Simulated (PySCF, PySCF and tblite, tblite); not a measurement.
# CF3CH(OH)Ph (C8H7F3O): conformers and averaged spectra

Which conformers does CF3CH(OH)Ph (C8H7F3O) (`O[C@H](c1ccccc1)C(F)(F)F`) populate, and what do their averaged NMR parameters look like?

Programs: PySCF 2.14.0 with density-fitted response routines of our own, and tblite 0.8.0. All values are computed, except where a source is named. Atoms count from 0 throughout.

## 1. The molecule as given

19 atoms, charge 0, multiplicity 1; geometry from: MMFF94s geometry.

Bonds of the start (Å): C1–C2 1.54, C1–C8 1.55, C1–H13 1.10, C2–C3 1.39, C2–C7 1.41, C3–C4 1.40, C3–H14 1.09, C4–C5 1.39, C4–H15 1.08, C5–C6 1.39, C5–H16 1.09, C6–C7 1.39, C6–H17 1.08, C7–H18 1.09, C8–F10 1.36, C8–F11 1.35, C8–F9 1.35, O0–C1 1.43, O0–H12 0.96.

## 2. GFN2-xTB relaxation, conformer 1

Job settings and geometry (Å):

```
{"job": {"xc": "GFN2-xTB", "basis": "xTB", "kind": "relax"}, "charge": 0, "multiplicity": 1}
O     -1.832100     1.087600    -1.290500
C     -1.563200     0.501900    -0.014000
C     -0.050800     0.238800     0.059200
C      0.509400    -1.030300    -0.008000
C      1.896600    -1.204100     0.049300
C      2.730000    -0.093900     0.128500
C      2.188400     1.188300     0.172500
C      0.808800     1.356400     0.140300
C     -2.480900    -0.707700     0.286400
F     -2.197900    -1.293600     1.473600
F     -3.786200    -0.320800     0.345500
F     -2.398900    -1.657200    -0.675200
H     -1.302000     0.621200    -1.937300
H     -1.792600     1.258800     0.745300
H     -0.105100    -1.925500    -0.072100
H      2.323200    -2.200300     0.015600
H      3.814500    -0.222500     0.166000
H      2.836900     2.048300     0.240200
H      0.392300     2.364000     0.167600
```

Launch:

```sh
$ OMP_NUM_THREADS=1 python ens_run.py task.json out
```

One launch serves the whole session.

The log of the run:

```text
step      E/eV     max force
  0   -1059.82602    1.118
  1   -1059.88168    0.458
  2   -1059.90986    0.559
  3   -1059.92147    0.269
  4   -1059.92701    0.242
  5   -1059.93176    0.223
  6   -1059.93787    0.204
  7   -1059.94135    0.159
  8   -1059.94327    0.104
  9   -1059.94481    0.124
 10   -1059.94658    0.116
 11   -1059.94827    0.099
 12   -1059.94991    0.103
 13   -1059.95173    0.132
 14   -1059.95391    0.144
 15   -1059.95611    0.119
 16   -1059.95799    0.117
 17   -1059.95952    0.084
 18   -1059.96092    0.091
 19   -1059.96220    0.090
 20   -1059.96322    0.071
 21   -1059.96396    0.065
 22   -1059.96462    0.069
 23   -1059.96531    0.100
 24   -1059.96603    0.074
 25   -1059.96680    0.052
 26   -1059.96747    0.047
 27   -1059.96777    0.041
 28   -1059.96816    0.037
 29   -1059.96816    0.037
 30   -1059.96829    0.031
 31   -1059.96849    0.030
 32   -1059.96856    0.027
 33   -1059.96877    0.022
 34   -1059.96886    0.018
 35   -1059.96892    0.018
 36   -1059.96898    0.019
 37   -1059.96908    0.028
 38   -1059.96919    0.028
 39   -1059.96932    0.021
 40   -1059.96945    0.024
 41   -1059.96959    0.025
 42   -1059.96973    0.036
 43   -1059.96987    0.036
 44   -1059.97000    0.025
 45   -1059.97012    0.027
 46   -1059.97023    0.025
 47   -1059.97031    0.028
 48   -1059.97039    0.030
 49   -1059.97048    0.030
 50   -1059.97059    0.024
 51   -1059.97072    0.024
 52   -1059.97084    0.032
 53   -1059.97096    0.036
 54   -1059.97110    0.030
 55   -1059.97126    0.027
 56   -1059.97143    0.029
 57   -1059.97162    0.036
 58   -1059.97181    0.037
 59   -1059.97197    0.022
 60   -1059.97208    0.024
 61   -1059.97217    0.025
 62   -1059.97229    0.032
 63   -1059.97248    0.037
 64   -1059.97270    0.033
 65   -1059.97291    0.035
 66   -1059.97310    0.035
 67   -1059.97332    0.038
 68   -1059.97362    0.047
 69   -1059.97401    0.048
 70   -1059.97443    0.050
 71   -1059.97491    0.049
 72   -1059.97552    0.053
 73   -1059.97626    0.060
 74   -1059.97702    0.078
 75   -1059.97731    0.092
 76   -1059.97815    0.061
 77   -1059.97866    0.055
 78   -1059.97995    0.057
 79   -1059.98079    0.087
 80   -1059.98189    0.092
 81   -1059.98283    0.067
 82   -1059.98400    0.068
 83   -1059.98535    0.110
 84   -1059.98622    0.132
 85   -1059.98886    0.102
 86   -1059.99172    0.101
 87   -1059.99490    0.118
 88   -1059.99649    0.107
 89   -1059.99826    0.097
 90   -1060.00001    0.086
 91   -1060.00101    0.094
 92   -1060.00250    0.090
 93   -1060.00406    0.146
 94   -1060.00534    0.108
 95   -1060.00675    0.094
 96   -1060.00778    0.078
 97   -1060.00945    0.080
 98   -1060.01013    0.077
 99   -1060.01072    0.057
100   -1060.01115    0.059
101   -1060.01165    0.061
102   -1060.01232    0.070
103   -1060.01299    0.066
104   -1060.01370    0.059
105   -1060.01446    0.059
106   -1060.01525    0.062
107   -1060.01603    0.063
108   -1060.01673    0.055
109   -1060.01741    0.058
110   -1060.01808    0.061
111   -1060.01867    0.065
112   -1060.01912    0.075
113   -1060.01952    0.047
114   -1060.01992    0.062
115   -1060.02042    0.058
116   -1060.02096    0.048
117   -1060.02146    0.053
118   -1060.02194    0.055
119   -1060.02249    0.063
120   -1060.02309    0.079
121   -1060.02384    0.080
122   -1060.02466    0.066
123   -1060.02561    0.076
124   -1060.02614    0.065
125   -1060.02670    0.050
126   -1060.02728    0.059
127   -1060.02769    0.044
128   -1060.02812    0.057
129   -1060.02849    0.059
130   -1060.02882    0.046
131   -1060.02921    0.041
132   -1060.02947    0.039
133   -1060.02971    0.039
134   -1060.02992    0.035
135   -1060.03014    0.030
136   -1060.03034    0.032
137   -1060.03050    0.022
138   -1060.03061    0.031
139   -1060.03070    0.023
140   -1060.03079    0.027
141   -1060.03089    0.019
142   -1060.03098    0.019
143   -1060.03107    0.018
144   -1060.03115    0.019
145   -1060.03122    0.017
146   -1060.03129    0.018
147   -1060.03135    0.016
148   -1060.03138    0.016
149   -1060.03141    0.009
150   -1060.03144    0.009
151   -1060.03146    0.011
152   -1060.03148    0.010
153   -1060.03151    0.013
154   -1060.03154    0.012
155   -1060.03156    0.010
156   -1060.03159    0.010
157   -1060.03161    0.010
158   -1060.03163    0.009
159   -1060.03164    0.009
160   -1060.03166    0.008
161   -1060.03167    0.007
162   -1060.03168    0.004
163   -1060.03168    0.004
```

Relaxing gained 0.206 eV and moved the atoms by 0.76 Å on average (rms).

**GFN2-xTB relaxation, conformer 2**

Job settings and geometry (Å):

```
{"job": {"xc": "GFN2-xTB", "basis": "xTB", "kind": "relax"}, "charge": 0, "multiplicity": 1}
O      1.974200    -1.525100     0.497100
C      1.558300    -0.183500     0.111400
C      0.080400    -0.036600     0.338800
C     -0.817800    -1.080200     0.065500
C     -2.192900    -0.923400     0.258300
C     -2.701900     0.300400     0.684000
C     -1.827800     1.362200     0.942100
C     -0.446800     1.199900     0.774400
C      2.002200     0.177400    -1.311000
F      3.327700    -0.046400    -1.441800
F      1.373400    -0.557300    -2.260100
F      1.786200     1.484800    -1.584500
H      2.884300    -1.631100     0.217000
H      2.091400     0.476100     0.815700
H     -0.443400    -2.042100    -0.264200
H     -2.870200    -1.747500     0.060700
H     -3.766300     0.432200     0.827200
H     -2.224700     2.308200     1.284000
H      0.203900     2.041000     0.980300
```

The log of the run:

```text
step      E/eV     max force
  0   -1059.82449    1.845
  1   -1059.92819    0.662
  2   -1059.96101    0.457
  3   -1059.97739    0.374
  4   -1059.98542    0.177
  5   -1059.98943    0.165
  6   -1059.99392    0.163
  7   -1059.99614    0.125
  8   -1059.99741    0.089
  9   -1059.99833    0.081
 10   -1059.99937    0.116
 11   -1060.00028    0.110
 12   -1060.00097    0.065
 13   -1060.00158    0.090
 14   -1060.00215    0.077
 15   -1060.00260    0.060
 16   -1060.00296    0.049
 17   -1060.00337    0.055
 18   -1060.00389    0.067
 19   -1060.00445    0.082
 20   -1060.00492    0.065
 21   -1060.00527    0.052
 22   -1060.00558    0.060
 23   -1060.00583    0.038
 24   -1060.00583    0.038
 25   -1060.00592    0.029
 26   -1060.00602    0.023
 27   -1060.00608    0.024
 28   -1060.00616    0.022
 29   -1060.00624    0.023
 30   -1060.00635    0.027
 31   -1060.00647    0.034
 32   -1060.00657    0.027
 33   -1060.00667    0.028
 34   -1060.00678    0.030
 35   -1060.00690    0.028
 36   -1060.00704    0.030
 37   -1060.00717    0.033
 38   -1060.00730    0.033
 39   -1060.00743    0.037
 40   -1060.00755    0.026
 41   -1060.00765    0.022
 42   -1060.00772    0.021
 43   -1060.00779    0.027
 44   -1060.00785    0.019
 45   -1060.00789    0.016
 46   -1060.00793    0.017
 47   -1060.00797    0.025
 48   -1060.00801    0.022
 49   -1060.00803    0.013
 50   -1060.00805    0.011
 51   -1060.00807    0.012
 52   -1060.00809    0.015
 53   -1060.00812    0.013
 54   -1060.00815    0.013
 55   -1060.00817    0.009
 56   -1060.00818    0.008
 57   -1060.00819    0.007
 58   -1060.00820    0.006
 59   -1060.00820    0.006
 60   -1060.00821    0.005
 61   -1060.00821    0.003
```

Gain 0.184 eV; displacement 0.07 Å root mean square.

## 3. GFN2-xTB relaxation, conformer 3

Job settings and geometry (Å):

```
{"job": {"xc": "GFN2-xTB", "basis": "xTB", "kind": "relax"}, "charge": 0, "multiplicity": 1}
O     -1.752500    -0.427800     1.794200
C     -1.533400    -0.497500     0.364600
C     -0.050900    -0.230600     0.108000
C      0.526100     0.997800     0.477900
C      1.878100     1.231900     0.250900
C      2.656300     0.263900    -0.383200
C      2.093400    -0.945800    -0.765600
C      0.746200    -1.190900    -0.516100
C     -2.479500     0.392400    -0.442100
F     -2.374300     1.704700    -0.122400
F     -2.257600     0.272300    -1.775600
F     -3.781100     0.037800    -0.238100
H     -0.922000    -0.611900     2.251800
H     -1.745100    -1.541400     0.098300
H     -0.070400     1.769500     0.979100
H      2.319600     2.182500     0.552000
H      3.715300     0.459200    -0.568200
H      2.703100    -1.709200    -1.250200
H      0.318900    -2.147700    -0.823000
```

The log of the run:

```text
step      E/eV     max force
  0   -1059.75487    1.840
  1   -1059.84820    0.616
  2   -1059.89406    0.707
  3   -1059.91240    0.397
  4   -1059.92374    0.256
  5   -1059.93175    0.276
  6   -1059.93992    0.251
  7   -1059.94418    0.193
  8   -1059.94644    0.108
  9   -1059.94836    0.171
 10   -1059.95072    0.162
 11   -1059.95279    0.111
 12   -1059.95438    0.107
 13   -1059.95580    0.121
 14   -1059.95717    0.125
 15   -1059.95821    0.083
 16   -1059.95894    0.056
 17   -1059.95961    0.076
 18   -1059.96039    0.100
 19   -1059.96115    0.079
 20   -1059.96174    0.061
 21   -1059.96220    0.055
 22   -1059.96267    0.068
 23   -1059.96317    0.076
 24   -1059.96361    0.054
 25   -1059.96400    0.061
 26   -1059.96451    0.080
 27   -1059.96539    0.120
 28   -1059.96669    0.138
 29   -1059.96817    0.119
 30   -1059.96942    0.082
 31   -1059.97021    0.068
 32   -1059.97076    0.093
 33   -1059.97122    0.118
 34   -1059.97177    0.059
 35   -1059.97239    0.053
 36   -1059.97290    0.071
 37   -1059.97355    0.066
 38   -1059.97407    0.067
 39   -1059.97453    0.064
 40   -1059.97503    0.064
 41   -1059.97557    0.070
 42   -1059.97600    0.055
 43   -1059.97632    0.057
 44   -1059.97662    0.046
 45   -1059.97700    0.064
 46   -1059.97741    0.055
 47   -1059.97774    0.042
 48   -1059.97794    0.049
 49   -1059.97813    0.037
 50   -1059.97813    0.037
 51   -1059.97822    0.028
 52   -1059.97833    0.029
 53   -1059.97843    0.034
 54   -1059.97857    0.027
 55   -1059.97868    0.024
 56   -1059.97878    0.026
 57   -1059.97888    0.033
 58   -1059.97901    0.038
 59   -1059.97917    0.035
 60   -1059.97936    0.035
 61   -1059.97956    0.040
 62   -1059.97979    0.043
 63   -1059.98005    0.039
 64   -1059.98035    0.039
 65   -1059.98064    0.038
 66   -1059.98093    0.039
 67   -1059.98123    0.046
 68   -1059.98152    0.045
 69   -1059.98178    0.037
 70   -1059.98201    0.039
 71   -1059.98221    0.038
 72   -1059.98241    0.045
 73   -1059.98259    0.038
 74   -1059.98273    0.029
 75   -1059.98283    0.029
 76   -1059.98292    0.022
 77   -1059.98301    0.023
 78   -1059.98310    0.029
 79   -1059.98323    0.036
 80   -1059.98339    0.031
 81   -1059.98355    0.036
 82   -1059.98370    0.032
 83   -1059.98384    0.031
 84   -1059.98401    0.031
 85   -1059.98419    0.035
 86   -1059.98436    0.033
 87   -1059.98449    0.028
 88   -1059.98461    0.027
 89   -1059.98475    0.032
 90   -1059.98489    0.038
 91   -1059.98503    0.037
 92   -1059.98516    0.031
 93   -1059.98532    0.027
 94   -1059.98549    0.038
 95   -1059.98567    0.041
 96   -1059.98585    0.035
 97   -1059.98605    0.041
 98   -1059.98628    0.049
 99   -1059.98652    0.042
100   -1059.98673    0.033
101   -1059.98690    0.035
102   -1059.98704    0.033
103   -1059.98716    0.028
104   -1059.98723    0.015
105   -1059.98726    0.011
106   -1059.98729    0.012
107   -1059.98731    0.014
108   -1059.98733    0.014
109   -1059.98736    0.015
110   -1059.98741    0.016
111   -1059.98745    0.020
112   -1059.98749    0.017
113   -1059.98752    0.012
114   -1059.98755    0.014
115   -1059.98758    0.021
116   -1059.98762    0.026
117   -1059.98766    0.020
118   -1059.98768    0.011
119   -1059.98769    0.011
120   -1059.98771    0.017
121   -1059.98774    0.020
122   -1059.98777    0.018
123   -1059.98779    0.010
124   -1059.98781    0.011
125   -1059.98784    0.018
126   -1059.98787    0.021
127   -1059.98789    0.017
128   -1059.98791    0.009
129   -1059.98793    0.010
130   -1059.98793    0.010
131   -1059.98794    0.008
132   -1059.98795    0.006
133   -1059.98796    0.005
134   -1059.98796    0.004
135   -1059.98796    0.003
```

Gain 0.233 eV; displacement 0.28 Å root mean square.

## 4. Shieldings, conformer 1: PBE0/pcSseg-1

Job settings and geometry (Å):

```
{"job": {"xc": "PBE0", "basis": "pcSseg-1", "kind": "nmr", "pop": true}, "charge": 0, "multiplicity": 1}
O     -1.962696     0.314531    -1.688950
C     -1.514183     0.536981    -0.385131
C     -0.033923     0.296470    -0.171889
C      0.564200    -0.873375    -0.623643
C      1.915047    -1.088328    -0.413858
C      2.675827    -0.141306     0.249234
C      2.081873     1.022916     0.705881
C      0.732178     1.242401     0.495866
C     -2.306627    -0.347411     0.599766
F     -1.865216    -0.221047     1.858982
F     -3.611196    -0.053525     0.616012
F     -2.212222    -1.649277     0.280898
H     -1.723904    -0.578271    -1.970544
H     -1.771519     1.575935    -0.150584
H     -0.017740    -1.629402    -1.132121
H      2.370998    -2.000619    -0.767308
H      3.729318    -0.311681     0.411646
H      2.670205     1.763549     1.225870
H      0.269776     2.150710     0.852412
```

The log of the run:

```text
coarse grid: 17376 points
cycle   1  E = -682.7316859834  dE =  2.245e+00  |g| = 1.069e+00  |ddm| = 4.274e+00
cycle   2  E = -682.5033861521  dE =  2.283e-01  |g| = 1.622e+00  |ddm| = 2.079e+00
cycle   3  E = -682.9317748860  dE = -4.284e-01  |g| = 1.043e-01  |ddm| = 1.335e+00
cycle   4  E = -682.9331343405  dE = -1.359e-03  |g| = 7.353e-02  |ddm| = 1.910e-01
cycle   5  E = -682.9344465250  dE = -1.312e-03  |g| = 2.014e-02  |ddm| = 9.410e-02
cycle   6  E = -682.9345475893  dE = -1.011e-04  |g| = 4.615e-03  |ddm| = 2.264e-02
cycle   7  E = -682.9345527673  dE = -5.178e-06  |g| = 9.877e-04  |ddm| = 4.947e-03
final grid: 173288 points
cycle   8  E = -683.0357942740  dE = -6.959e-05  |g| = 1.025e-02  |ddm| = 6.024e-02
cycle   9  E = -683.0357805440  dE =  1.373e-05  |g| = 1.371e-02  |ddm| = 2.436e-02
cycle  10  E = -683.0358168180  dE = -3.627e-05  |g| = 1.345e-03  |ddm| = 1.353e-02
cycle  11  E = -683.0358171630  dE = -3.450e-07  |g| = 3.324e-04  |ddm| = 1.513e-03
cycle  12  E = -683.0358171816  dE = -1.860e-08  |g| = 1.511e-04  |ddm| = 3.831e-04
cycle  13  E = -683.0358171870  dE = -5.393e-09  |g| = 4.737e-05  |ddm| = 1.976e-04
cycle  14  E = -683.0358171875  dE = -5.862e-10  |g| = 1.000e-05  |ddm| = 5.648e-05
converged SCF energy = -683.0358171875

GIAO shielding tensors (ppm)
atom      isotropic    diamagn.    paramagn.     s11        s22        s33       span
  0 O      290.693     387.306     -96.613    258.763    299.511    313.805     55.042
  1 C      107.467     242.452    -134.985     94.015    105.178    123.209     29.194
  2 C       43.755     264.231    -220.476    -53.127     13.057    171.334    224.460
  3 C       56.851     252.766    -195.916    -53.004     40.830    182.725    235.729
  4 C       52.375     252.829    -200.454    -58.781     36.467    179.440    238.220
  5 C       51.923     254.115    -202.192    -58.354     35.346    178.777    237.131
  6 C       52.435     253.930    -201.495    -57.417     36.427    178.296    235.713
  7 C       51.259     250.347    -199.088    -55.185     43.514    165.448    220.633
  8 C       52.604     245.264    -192.660     48.915     52.341     56.555      7.640
  9 F      256.596     476.696    -220.100    180.864    260.578    328.346    147.482
 10 F      260.484     467.915    -207.431    175.566    258.318    347.569    172.003
 11 F      276.470     475.514    -199.045    200.437    285.176    343.796    143.359
 12 H       29.672      32.425      -2.753     21.373     26.943     40.700     19.327
 13 H       26.873      30.486      -3.613     23.733     26.186     30.700      6.967
 14 H       24.082      33.701      -9.619     20.089     21.934     30.223     10.135
 15 H       23.918      30.320      -6.402     20.254     24.209     27.291      7.037
 16 H       23.962      29.386      -5.423     20.558     24.783     26.547      5.989
 17 H       23.979      29.902      -5.923     20.470     24.577     26.890      6.420
 18 H       24.074      32.859      -8.785     20.328     22.880     29.015      8.687
```

Wall time 58 s (1 thread of Intel Xeon Platinum 8375C at 2.90GHz, shared host); peak memory 1.1 GiB.

Key values: HOMO -7.68 eV, LUMO -0.71 eV; dipole 2.50 D.

## 5. Shieldings, conformer 2: PBE0/pcSseg-1

Job settings and geometry (Å):

```
{"job": {"xc": "PBE0", "basis": "pcSseg-1", "kind": "nmr", "pop": false}, "charge": 0, "multiplicity": 1}
O      1.947324    -1.526415     0.434968
C      1.565041    -0.207145     0.178121
C      0.075366    -0.033801     0.367155
C     -0.785680    -1.084503     0.086502
C     -2.150992    -0.912712     0.230545
C     -2.658869     0.306869     0.644135
C     -1.798851     1.356775     0.919430
C     -0.432359     1.188867     0.783778
C      1.921399     0.171286    -1.271948
F      3.233991    -0.036475    -1.507891
F      1.256764    -0.538958    -2.184561
F      1.688781     1.464914    -1.525580
H      2.888300    -1.641344     0.252089
H      2.114342     0.506302     0.816097
H     -0.377616    -2.029604    -0.233600
H     -2.819038    -1.732771     0.014788
H     -3.724882     0.440728     0.751914
H     -2.191498     2.309095     1.242404
H      0.238674     2.008141     0.996590
```

The log of the run:

```text
coarse grid: 17376 points
cycle   1  E = -682.7326934028  dE =  2.250e+00  |g| = 1.071e+00  |ddm| = 4.259e+00
cycle   2  E = -682.4999476171  dE =  2.327e-01  |g| = 1.629e+00  |ddm| = 1.917e+00
cycle   3  E = -682.9347181768  dE = -4.348e-01  |g| = 9.666e-02  |ddm| = 1.220e+00
cycle   4  E = -682.9358058007  dE = -1.088e-03  |g| = 6.910e-02  |ddm| = 1.792e-01
cycle   5  E = -682.9369378423  dE = -1.132e-03  |g| = 1.948e-02  |ddm| = 8.703e-02
cycle   6  E = -682.9370340716  dE = -9.623e-05  |g| = 4.611e-03  |ddm| = 2.124e-02
cycle   7  E = -682.9370392139  dE = -5.142e-06  |g| = 9.893e-04  |ddm| = 4.919e-03
final grid: 173288 points
cycle   8  E = -683.0378821670  dE = -6.447e-05  |g| = 1.037e-02  |ddm| = 5.216e-02
cycle   9  E = -683.0378677611  dE =  1.441e-05  |g| = 1.401e-02  |ddm| = 2.272e-02
cycle  10  E = -683.0379040945  dE = -3.633e-05  |g| = 1.228e-03  |ddm| = 1.243e-02
cycle  11  E = -683.0379044046  dE = -3.101e-07  |g| = 3.300e-04  |ddm| = 1.473e-03
cycle  12  E = -683.0379044245  dE = -1.989e-08  |g| = 1.477e-04  |ddm| = 4.140e-04
cycle  13  E = -683.0379044299  dE = -5.438e-09  |g| = 3.871e-05  |ddm| = 1.819e-04
cycle  14  E = -683.0379044303  dE = -3.783e-10  |g| = 8.375e-06  |ddm| = 4.538e-05
converged SCF energy = -683.0379044303

GIAO shielding tensors (ppm)
atom      isotropic    diamagn.    paramagn.     s11        s22        s33       span
  0 O      301.700     386.014     -84.314    255.737    290.368    358.995    103.258
  1 C      107.885     242.649    -134.763     98.024    100.486    125.146     27.123
  2 C       47.834     261.871    -214.037    -52.235     28.565    167.173    219.409
  3 C       52.827     248.273    -195.446    -57.944     30.800    185.625    243.568
  4 C       52.668     253.712    -201.043    -58.301     37.045    179.261    237.561
  5 C       51.884     253.593    -201.709    -58.454     35.864    178.241    236.695
  6 C       53.767     253.505    -199.737    -56.131     38.979    178.454    234.585
  7 C       52.792     249.613    -196.821    -54.534     43.514    169.396    223.929
  8 C       52.905     245.127    -192.222     49.458     53.538     55.718      6.259
  9 F      267.574     470.174    -202.599    177.667    268.800    356.256    178.589
 10 F      273.428     475.464    -202.035    198.061    282.898    339.326    141.265
 11 F      261.660     475.586    -213.926    183.179    265.933    335.867    152.688
 12 H       29.733      29.927      -0.194     19.790     26.853     42.554     22.764
 13 H       26.553      30.565      -4.012     22.748     26.185     30.726      7.978
 14 H       23.428      32.006      -8.578     19.006     21.535     29.745     10.739
 15 H       23.898      29.992      -6.094     20.302     24.306     27.087      6.786
 16 H       23.974      29.166      -5.192     20.540     24.826     26.556      6.015
 17 H       24.027      29.773      -5.745     20.460     24.595     27.027      6.566
 18 H       24.114      32.494      -8.381     20.292     22.722     29.328      9.037
```

Run time: 51 s. Hardware: 1 thread of Intel Xeon Platinum 8375C at 2.90GHz, shared host; peak memory 1.1 GiB.

Key values: HOMO -7.48 eV, LUMO -0.52 eV; dipole 1.39 D.

[end of part 1 of 2]
